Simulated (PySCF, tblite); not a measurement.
# C₆H₅B: diradical character, part 4 of 4

tblite 0.8.0 and PySCF 2.14.0. Atoms count from 0. The steps go on from the part before.

### 20 Diradical character (C6H5B (triplet)): HF/def2-SVP, other SCF options, geometry of multiplicity 3

What the job is given:

```
{"job": {"kind": "bs", "xc": "HF", "basis": "def2-SVP", "rks": true, "grid": 1, "scf": {"guess": "huckel", "max_cycle": 53}}, "charge": 0, "high_spin_multiplicity": 3}
B      0.532675    -0.052984     0.007292
C      2.043429    -0.203033     0.038962
C      3.257966    -0.324003     0.064098
C     -0.499954    -0.851815    -0.822491
C     -1.804852    -0.338295    -0.506496
C     -1.722556     0.688715     0.423165
C     -0.356611     0.936596     0.796520
H      4.327418    -0.430423     0.086130
H     -0.357620    -1.666819    -1.536582
H     -2.742624    -0.700940    -0.935300
H     -2.587763     1.231143     0.813049
H     -0.087011     1.710485     1.519598
```

With the program's defaults for keys left out, this is: HF/def2-SVP high-spin, broken-symmetry and restricted single points, gas phase.

The log of the run:

```text
high-spin state, multiplicity 3
final grid: 48624 points
cycle   1  E = -254.1040085863  dE = -2.369e+00  |g| = 6.022e-01  |ddm| = 2.533e+00
cycle   2  E = -254.2972855876  dE = -1.933e-01  |g| = 2.698e-01  |ddm| = 1.028e+00
cycle   3  E = -254.3389847288  dE = -4.170e-02  |g| = 7.041e-02  |ddm| = 2.857e-01
cycle   4  E = -254.3457066056  dE = -6.722e-03  |g| = 4.031e-02  |ddm| = 1.216e-01
cycle   5  E = -254.3490878438  dE = -3.381e-03  |g| = 2.786e-02  |ddm| = 7.122e-02
cycle   6  E = -254.3526595022  dE = -3.572e-03  |g| = 2.951e-02  |ddm| = 7.403e-02
cycle   7  E = -254.3525896884  dE =  6.981e-05  |g| = 2.939e-02  |ddm| = 1.386e-03
cycle   8  E = -254.3504369236  dE =  2.153e-03  |g| = 2.100e-02  |ddm| = 1.109e-01
cycle   9  E = -254.3514892696  dE = -1.052e-03  |g| = 1.664e-02  |ddm| = 5.859e-02
cycle  10  E = -254.3532465658  dE = -1.757e-03  |g| = 1.455e-02  |ddm| = 7.604e-02
[... 33 cycles left out ...]
cycle  44  E = -254.3576339068  dE = -2.833e-03  |g| = 7.948e-03  |ddm| = 3.019e-01
cycle  45  E = -254.3577783183  dE = -1.444e-04  |g| = 8.421e-03  |ddm| = 1.723e-02
cycle  46  E = -254.3578676719  dE = -8.935e-05  |g| = 8.599e-03  |ddm| = 9.031e-03
cycle  47  E = -254.3580246513  dE = -1.570e-04  |g| = 8.726e-03  |ddm| = 1.435e-02
cycle  48  E = -254.3578494333  dE =  1.752e-04  |g| = 8.502e-03  |ddm| = 1.551e-02
cycle  49  E = -254.3574773578  dE =  3.721e-04  |g| = 8.060e-03  |ddm| = 3.749e-02
cycle  50  E = -254.3575030476  dE = -2.569e-05  |g| = 8.166e-03  |ddm| = 6.325e-03
cycle  51  E = -254.3577050131  dE = -2.020e-04  |g| = 8.872e-03  |ddm| = 2.557e-02
cycle  52  E = -254.3561680534  dE =  1.537e-03  |g| = 7.268e-03  |ddm| = 1.895e-01
cycle  53  E = -254.3535814373  dE =  2.587e-03  |g| = 2.653e-02  |ddm| = 1.836e-01
SCF not converged, last energy = -254.3535814373

broken-symmetry state, M_S = 0, start: spins of the second site flipped
final grid: 48624 points
cycle   1  E = -254.3396555348  dE = -1.571e-02  |g| = 4.742e-02  |ddm| = 1.918e-01
cycle   2  E = -254.3434680324  dE = -3.812e-03  |g| = 2.896e-02  |ddm| = 8.367e-02
cycle   3  E = -254.3463346413  dE = -2.867e-03  |g| = 2.216e-02  |ddm| = 7.935e-02
cycle   4  E = -254.3487599581  dE = -2.425e-03  |g| = 2.447e-02  |ddm| = 6.031e-02
cycle   5  E = -254.3474526412  dE =  1.307e-03  |g| = 2.164e-02  |ddm| = 3.472e-02
cycle   6  E = -254.3476015665  dE = -1.489e-04  |g| = 1.521e-02  |ddm| = 8.317e-02
cycle   7  E = -254.3489112389  dE = -1.310e-03  |g| = 1.332e-02  |ddm| = 6.208e-02
cycle   8  E = -254.3507077722  dE = -1.797e-03  |g| = 1.333e-02  |ddm| = 8.434e-02
cycle   9  E = -254.3507978167  dE = -9.004e-05  |g| = 1.338e-02  |ddm| = 4.098e-03
cycle  10  E = -254.3505305720  dE =  2.672e-04  |g| = 1.249e-02  |ddm| = 1.860e-02
[... 33 cycles left out ...]
cycle  44  E = -254.3490482400  dE =  2.919e-03  |g| = 1.430e-02  |ddm| = 1.629e-01
cycle  45  E = -254.3557933062  dE = -6.745e-03  |g| = 1.469e-02  |ddm| = 3.409e-01
cycle  46  E = -254.3567644418  dE = -9.711e-04  |g| = 1.513e-02  |ddm| = 4.080e-02
cycle  47  E = -254.3522935834  dE =  4.471e-03  |g| = 1.290e-02  |ddm| = 2.047e-01
cycle  48  E = -254.3527582434  dE = -4.647e-04  |g| = 1.487e-02  |ddm| = 6.248e-02
cycle  49  E = -254.3534820606  dE = -7.238e-04  |g| = 1.715e-02  |ddm| = 6.025e-02
cycle  50  E = -254.3521258156  dE =  1.356e-03  |g| = 1.732e-02  |ddm| = 7.464e-02
cycle  51  E = -254.3520731239  dE =  5.269e-05  |g| = 1.738e-02  |ddm| = 6.501e-03
cycle  52  E = -254.3542730711  dE = -2.200e-03  |g| = 1.644e-02  |ddm| = 1.181e-01
cycle  53  E = -254.3486546129  dE =  5.618e-03  |g| = 2.873e-02  |ddm| = 3.069e-01
SCF not converged, last energy = -254.3486546129

<S^2> high spin = 2.2967, broken symmetry = 1.2565
E(HS) - E(BS) = -1081.31 cm-1
J_noodleman = 1081.31 cm-1
J_unprojected = 540.66 cm-1
J_yamaguchi = 1039.56 cm-1

restricted closed-shell singlet
final grid: 48624 points
cycle   1  E = -254.2412474266  dE = -2.349e+00  |g| = 8.957e-01  |ddm| = 3.560e+00
cycle   2  E = -254.4272471138  dE = -1.860e-01  |g| = 4.445e-01  |ddm| = 1.417e+00
cycle   3  E = -254.4781854016  dE = -5.094e-02  |g| = 1.000e-01  |ddm| = 4.988e-01
cycle   4  E = -254.4814881001  dE = -3.303e-03  |g| = 4.489e-02  |ddm| = 1.298e-01
cycle   5  E = -254.4821473198  dE = -6.592e-04  |g| = 9.489e-03  |ddm| = 6.535e-02
cycle   6  E = -254.4822077330  dE = -6.041e-05  |g| = 5.828e-03  |ddm| = 1.471e-02
cycle   7  E = -254.4822360658  dE = -2.833e-05  |g| = 2.468e-03  |ddm| = 1.157e-02
cycle   8  E = -254.4822452771  dE = -9.211e-06  |g| = 1.210e-03  |ddm| = 6.684e-03
cycle   9  E = -254.4822481591  dE = -2.882e-06  |g| = 4.350e-04  |ddm| = 4.443e-03
cycle  10  E = -254.4822485006  dE = -3.415e-07  |g| = 1.860e-04  |ddm| = 1.553e-03
cycle  11  E = -254.4822485477  dE = -4.712e-08  |g| = 5.659e-05  |ddm| = 6.596e-04
cycle  12  E = -254.4822485515  dE = -3.814e-09  |g| = 2.099e-05  |ddm| = 1.866e-04
converged SCF energy = -254.4822485515
```

Wall time 27 s (1 thread of Intel Xeon at 2.50GHz, shared host); peak memory 0.6 GiB.

Diagnosis: the SCF of the high-spin and the broken-symmetry state did not converge, so J is no result here.

### 21 Spin gaps side by side

J for H = −2J S1·S2; the gap is low spin less high spin (projected; unprojected where the broken-symmetry state collapsed; or NEVPT2):

```
step                                level                    geometry  J (cm⁻¹)  gap (kcal/mol)   time
   5  CASSCF and SC-NEVPT2/def2-SVP (2,2)  geometry of multiplicity 1         –           -44.5   12 s
   6  CASSCF and SC-NEVPT2/def2-SVP (4,4)  geometry of multiplicity 1         –           -44.3  6.8 s
   8                          HF/def2-SVP  geometry of multiplicity 1     -9185           -55.4  4.6 s
   9                     LC-wPBE/def2-SVP  geometry of multiplicity 1         –           -37.6   62 s
  10                         M06/def2-SVP  geometry of multiplicity 1         –           -36.3   92 s
  13  CASSCF and SC-NEVPT2/def2-SVP (2,2)  geometry of multiplicity 3     -2855           -16.3   12 s
  14  CASSCF and SC-NEVPT2/def2-SVP (4,4)  geometry of multiplicity 3     -2805           -16.0  6.8 s
  16                          HF/def2-SVP  geometry of multiplicity 3     -5661           -33.9  6.1 s
  17                     LC-wPBE/def2-SVP  geometry of multiplicity 3     -2986           -17.2   63 s
  18                         M06/def2-SVP  geometry of multiplicity 3     -1982           -11.4   88 s
```

CASSCF times leave out a start SCF that an earlier step had already made.

### 22 Summary of results

This closing draws on all 4 parts.

| quantity | value |
| --- | --- |
| low less high spin (NEVPT2) (step 5, CASSCF and SC-NEVPT2/def2-SVP (2,2), geometry of multiplicity 1) | -44.5 kcal/mol |
| diradical index y0 (step 5, CASSCF and SC-NEVPT2/def2-SVP (2,2), geometry of multiplicity 1) | 0.05 |
| zero-field D (step 5, CASSCF and SC-NEVPT2/def2-SVP (2,2), geometry of multiplicity 1) | 0.102 cm⁻¹ |
| J (geometry of multiplicity 3) | -5661 (HF/def2-SVP) to -1982 cm⁻¹ (M06/def2-SVP) |
| relaxed multiplicity 1 less 3 (PBE0-D3(BJ)/def2-SVP, unprojected, ⟨S²⟩ 0.00 and 2.01) | -18.3 kcal/mol |
| runs | 2 failed, 0 ended on unsound input |

In words: Step 7 is set aside for J and the spin gap: the orbitals were optimised for multiplicity 1 alone, so the other state lies too high. At the multireference level the electrons (geometry of multiplicity 1) pair up, so the J of the broken-symmetry determinants there is a formal number. The spin gap (geometry of multiplicity 3) runs from -33.9 to -11.4 kcal/mol over the levels; with a spread this wide they need not describe the same pair of states. The levels (geometry of multiplicity 3) with a meaningful J put the low-spin state lower (antiferromagnetic coupling), from -5661 to -1982 cm⁻¹. In steps 5, 6 y0 is under 0.15: in the low-spin state the magnetic electrons pair up in one orbital, so J is a formal number and only the gap is given.
